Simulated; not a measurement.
# W6O slab: relaxing the atoms and phonons

The task, for W6O slab: 2 runs in a chain (relaxing the atoms and phonons).

Method: DFT PBE, scalar-relativistic, plane waves, PAW.

### Step 1. The starting structure

Symmetry: Cm, No. 8, monoclinic system. The conventional cell has a = 4.476 Å, b = 3.165 Å, c = 32.428 Å, α = 90.00°, β = 90.00°, γ = 90.00°. Around W (site symmetry m) lie 6 W at 2.74 Å. Around W (site symmetry m) lie 8 W at 2.74 Å. Around W (site symmetry m) lie 3 O at 2.00 to 2.13 Å. Around O (site symmetry m) lie 3 W at 2.00 to 2.13 Å.

As a file:

```cif
data_structure
_symmetry_space_group_name_H-M 'Cm'
_symmetry_Int_Tables_number 8
_cell_length_a 4.4760
_cell_length_b 3.1650
_cell_length_c 32.4280
_cell_angle_alpha 90.000
_cell_angle_beta 90.000
_cell_angle_gamma 90.000
_cell_volume 459.39
loop_
_atom_site_label
_atom_site_type_symbol
_atom_site_symmetry_multiplicity
_atom_site_Wyckoff_symbol
_atom_site_fract_x
_atom_site_fract_y
_atom_site_fract_z
_atom_site_occupancy
W1 W 2 a 0.00000 0.00000 0.84581 1
W2 W 2 a 0.00000 0.50000 0.77680 1
W3 W 2 a 0.00000 0.00000 0.70778 1
W4 W 2 a 0.00000 0.50000 0.63877 1
W5 W 2 a 0.00000 0.00000 0.56975 1
W6 W 2 a 0.00000 0.50000 0.50074 1
O1 O 2 a 0.34800 0.50000 0.46219 1
```

### Step 2. Relaxing the atoms: W6O slab, no spin

File input.yaml:

```yaml
crystal:
  lattice:
    - [1.5825, 2.2379929625, 0.0]
    - [1.5825, -2.2379929625, 0.0]
    - [0.0, 0.0, 32.4279577747]
  atoms:
    - { symbol: W, position: [0.0, 0.0, 0.1541879398] }
    - { symbol: W, position: [0.5, 0.5, 0.2232022446] }
    - { symbol: W, position: [0.0, 0.0, 0.2922165494] }
    - { symbol: W, position: [0.5, 0.5, 0.3612308542] }
    - { symbol: W, position: [0.0, 0.0, 0.430245159] }
    - { symbol: W, position: [0.5, 0.5, 0.4992594638] }
    - { symbol: O, position: [1.152, 0.848, 0.5378064488] }
scf:
  occupations: { method: methfessel_paxton, width: 0.1 }
output:
  forces: true
  write_density: true
  write_potential: true
  elf: true
  volumetric_format: npy
hamiltonian:
  xc: pbe
kpoints:
  mp_grid: { grid: [12, 12, 1] }
efield:
  axis: 3
  dipole_correction: true
relax:
  f_tol: 0.01
  max_steps: 60
  constraints: [{ sites: [0, 1, 2] }]
```

The run is started by

```console
$ dft run input.yaml --threads 4 --pin off --max-ram 8192MiB --backend cpu --events-out ev --progress --plain --runs-dir out
```

Standard output, cut to the lines that bear on the results:

```text
Warning: RAYON_NUM_THREADS=4 ignored (pool sized by the plan → 4); use --threads N
[...]
Pseudopotentials: kind: paw
Pseudopotential: W, paw, valence charge 14, recommended cutoff 420 eV (normal), W.paw
Pseudopotential: O, paw, valence charge 6, recommended cutoff 420 eV (normal), O.paw
Functional definition: PBE
[...]
Crystal: 7 atoms, lattice volume = 229.695 Å³
Basis set: ecut = 420 eV, 4571 PW (Γ), exchange–correlation on 40×40×450 points (8 copies of the dense FFT grid, shifted against one another)
Bands: 54, of which v1, the nominal top of the filled ones, is band 45 counted from 1 (44 counted from 0)
Symmetry: 2 space group operations
Space group: Cm (ITA 8), of the structure as read, at distance tolerance 6.1e-5 Å
k-points: 43 of 144 (time reversal used)
[...]
SCF iter   1: F=—  HF=-62874.878625 eV  |F-HF|=—  |Δ(HF+E_count)|=         —  Δρ=6.82e-3  dr2=1.84e0  ethr=1.77e-3  p=-0.090 e·Å  D=-7.07e-2 V/Å  ΔV_dip=2.29 eV  dr2_dipole=6.71e-1  V_vac-E_F(+/−)=7.16/4.86 eV  ⟨swp⟩=9.1  Hψ=11596  notcnv=0
[...]
relax step   1: F+E_penalty+E_count = -62874.82891622 eV  Δ(F+E_penalty+E_count) = +0.000e0 eV  max|allowed force component| = 9.142e-1 eV/Å  Δτ_max = 0.0000 Å  (8 SCF iters, dr2 threshold 2.50e-6 eV, accepted)
[...]
relax step   5: F+E_penalty+E_count = -62874.88150741 eV  Δ(F+E_penalty+E_count) = -6.084e-5 eV  max|allowed force component| = 1.233e-2 eV/Å  Δτ_max = 0.0171 Å  (6 SCF iters, accepted)
[...]
WARN: The input density's exchange-correlation potential varies sharply where the density is thin. Do not read a vacuum level from v_tot or v_xc, or from such a field of the output density. On a cell that repeats whose density bears no net charge and no dipole along the vacuum's axis use [...]
Free energy (F): -62874.881554 eV
[...]
E sigma→0 (E₀):  -62874.882177 eV
Entropy (-TS):   0.002493 eV (0.356 meV/atom)
Fermi energy:    6.525677 eV
Step filling:    the computed levels leave a gap of 0.0193 eV = 0.2 smearing widths at the electron count; against every level under it full and every level over it empty, smearing changes F+E_penalty+E_count by +0.788 meV and its σ→0 estimate by +0.164 meV
Dipole field:    D = -0.043494 V/Å  (p = -0.055210 e·Å, saw-weighted, corrected)
Work function:   Φ+ = 6.3435 eV   Φ− = 4.9331 eV
Levels:          The Fermi level and band energies are counted from a zero that moves with the ramp; work functions are not
[...]
--- Forces (eV/Å), atoms counted from 1 ---
  atom   1  W      0.00000000    -0.01902373     0.37432207
  atom   2  W      0.00000000     0.00332702    -0.65433461
  atom   3  W      0.00000000     0.01511421     0.27957595
  atom   4  W      0.00000000     0.00102281     0.00041411
  atom   5  W      0.00000000    -0.00027123     0.00027507
  atom   6  W      0.00000000     0.00004318    -0.00021247
  atom   7  O      0.00000000    -0.00026123    -0.00004470
[...]
--- Band table (eV; the first three rows and the last of 43) ---
[...]
--- Relaxed structure (6 steps of the walk, 5 accepted, 0 SCFs on fresh bases) ---
  F+E_penalty+E_count = -62874.88155415 eV   max|allowed force component| = 1.023e-3 eV/Å
  atoms:
    - { symbol: W, position: [0.0, 0.0, 0.15418793980000003] }
    - { symbol: W, position: [0.5, 0.5, 0.22320224460000002] }
    - { symbol: W, position: [0.0, 0.0, 0.2922165494] }
    - { symbol: W, position: [0.49837373502115234, 0.5016262649788477, 0.361685744399491] }
    - { symbol: W, position: [-0.009431750821043838, 0.009431750821043838, 0.4320983129628142] }
    - { symbol: W, position: [0.47011527064309416, 0.5298847293569058, 0.5017969871748764] }
    - { symbol: O, position: [1.1113706539782424, 0.8886293460217576, 0.5389711830860856] }
```

Wall time 51 s (4 threads of Intel Xeon Platinum 8488C (Sapphire Rapids), shared host); peak memory 0.9 GiB.

Step by step:

| step | energy from step 1 (eV/cell) | largest force component (eV/Å) |
| --- | --- | --- |
| 1 | 0.0000 | 0.9142 |
| 2 | 0.0163 | 0.6663 |
| 3 | -0.0476 | 0.1740 |
| 4 | -0.0525 | 0.0196 |
| 5 | -0.0526 | 0.0123 |
| 6 | -0.0526 | 0.0010 |

Step 1 is the start. Step 2 was tried and not accepted.

The cell repeats along c, and a dipole correction in the vacuum removes the field between the copies.

Atoms 1, 2, 3, counted from 1, stay fixed.

The maps below are laid out on this run's own conventional cell (a, b, c = 4.476, 3.165, 32.428 Å).

Density in a lattice plane of the grid's cell (edges 4.48 and 32.43 Å, at 0.000 of the third edge), which holds W and O.

Ten even steps from ' ' (0.00 e/Å³) to '@' (5.06 e/Å³):
```
            
            
%%==      ==
      ==    
      ::    
@@--      --
    ::@@::  
..          
##..      ..
    ::%%##  
--        ##
            
            
            
            
            
            
            
            
            
```
Columns run along the first of these edges and rows up along the second, over one cell in 6 and 20 even steps from the bottom left corner. Atoms in the plane (fractional): W at (0.00, 0.85), W at (0.50, 0.78), W at (0.00, 0.71), W at (0.50, 0.64), W at (0.01, 0.57), W at (0.53, 0.50), O at (0.89, 0.46).

ELF in the same plane.

Values, 12 rows by 6 columns:
```
0.05 0.10 0.19 0.19 0.19 0.10
0.51 0.40 0.43 0.42 0.43 0.40
0.40 0.45 0.16 0.44 0.16 0.45
0.36 0.42 0.18 0.39 0.17 0.42
0.67 0.34 0.47 0.46 0.48 0.25
0.22 0.55 0.44 0.06 0.69 0.19
0.26 0.01 0.00 0.00 0.04 0.33
0.00 0.00 0.00 0.00 0.00 0.00
0.00 0.00 0.00 0.00 0.00 0.00
0.00 0.00 0.00 0.00 0.00 0.00
0.00 0.00 0.00 0.00 0.00 0.00
0.00 0.00 0.00 0.00 0.00 0.00
```
Columns run along the first of these edges and rows up along the second, over one cell in 6 and 12 even steps from the bottom left corner. Atoms in the plane (fractional): W at (0.00, 0.85), W at (0.50, 0.78), W at (0.00, 0.71), W at (0.50, 0.64), W at (0.01, 0.57), W at (0.53, 0.50), O at (0.89, 0.46).

Both are smooth fields of the valence electrons: close to the nuclei they are not physical.

The highest ELF values outside the cores: 0.88 beside O, off the lines to its neighbours, 0.6 Å from O; 0.82 in the shell around O, 0.6 Å from O; 0.61 between the atoms, 1.7 Å from W.

### Step 3. Phonons

It takes the final geometry of step 2.

File input.yaml:

```yaml
crystal:
  lattice:
    - [1.5825, 2.2379929625, 0.0]
    - [1.5825, -2.2379929625, 0.0]
    - [0.0, 0.0, 32.4279577747]
  atoms:
    - { symbol: W, position: [0.0, 0.0, 0.1541879398] }
    - { symbol: W, position: [0.5, 0.5, 0.2232022446] }
    - { symbol: W, position: [0.0, 0.0, 0.2922165494] }
    - { symbol: W, position: [0.498373735, 0.501626265, 0.3616857444] }
    - { symbol: W, position: [-0.0094317508, 0.0094317508, 0.432098313] }
    - { symbol: W, position: [0.4701152706, 0.5298847294, 0.5017969872] }
    - { symbol: O, position: [1.111370654, 0.888629346, 0.5389711831] }
scf:
  occupations: { method: methfessel_paxton, width: 0.1 }
output: {}
hamiltonian:
  xc: pbe
kpoints:
  mp_grid: { grid: [12, 12, 1] }
efield:
  axis: 3
  dipole_correction: true
phonons:
  method: fd
  supercell: [1, 1, 1]
  amplitude: 0.015
  rigid_motions: translations
  displaced_sites: [6]
```

The run is started by

```console
$ dft run input.yaml --threads 4 --pin off --max-ram 8192MiB --backend cpu --events-out ev --progress --plain --runs-dir out
```

Standard output, cut to the lines that bear on the results:

```text
Warning: RAYON_NUM_THREADS=4 ignored (pool sized by the plan → 4); use --threads N
[...]
Pseudopotentials: kind: paw
Pseudopotential: W, paw, valence charge 14, recommended cutoff 420 eV (normal), W.paw
Pseudopotential: O, paw, valence charge 6, recommended cutoff 420 eV (normal), O.paw
Functional definition: PBE
[...]
Crystal: 7 atoms, lattice volume = 229.695 Å³
Basis set: ecut = 420 eV, 4571 PW (Γ), exchange–correlation on 40×40×450 points (8 copies of the dense FFT grid, shifted against one another)
Bands: 54, of which v1, the nominal top of the filled ones, is band 45 counted from 1 (44 counted from 0)
Symmetry: 2 space group operations
k-points: 43 of 144 (time reversal used)
[...]
--- Phonons: 4 displaced members + reference (amplitude 0.015 Å, Σ member SCF iterations 34) ---
  symmetry images taken by strict's conditions (phonons.symmetry_images: auto; settled by no image being taken that strict refuses)
  force constants formed among 1 of 7 sites (O 6); the other 6 at rest. The modes move the named sites alone.
  the frequencies, the zero-point energy and the sums are of the block with the acoustic sum rule laid on its rows. Row sums over every site: 9.6e-5 eV/Å² at the most
  transpose residual: 4.5e-3 eV/Å²
  largest component of a force at the reference: 2.0e-4 eV/Å on a named site, 6.5e-1 eV/Å on a site at rest
  frequencies among the named sites at Γ of the cell (cm⁻¹): 377.92 397.55 619.66
  unstable modes among the named sites: 0
  frequencies as built, with no sum rule (cm⁻¹): 377.92 397.55 619.66
  zero-point energy: 0.086487 eV/cell   skipped modes (ω ≤ 0): 0
  not written: the harmonic force-constant file, the file of eigenvectors (these modes' are written with the force constants), the density of states and the dispersion, which are of every site
```

Run time: 57 s. Hardware: 4 threads of Intel Xeon Platinum 8488C (Sapphire Rapids), shared host; peak memory 1.1 GiB.

### Step 4. Summary of results

```
step  energy (eV)  gap on the mesh (eV)  time
   2   -62874.882                  0.00  51 s
```

```
                                        quantity               value
highest modes with the other atoms held (step 3)  378, 398, 620 cm⁻¹
```

In words: The modes of step 3 move 1 of the 7 atoms alone, the rest held, so they are local, harmonic estimates and the soft ones are least sound. Spin-orbit coupling is left out for W. The final runs have no spin polarisation, so a magnetic state may lie lower.
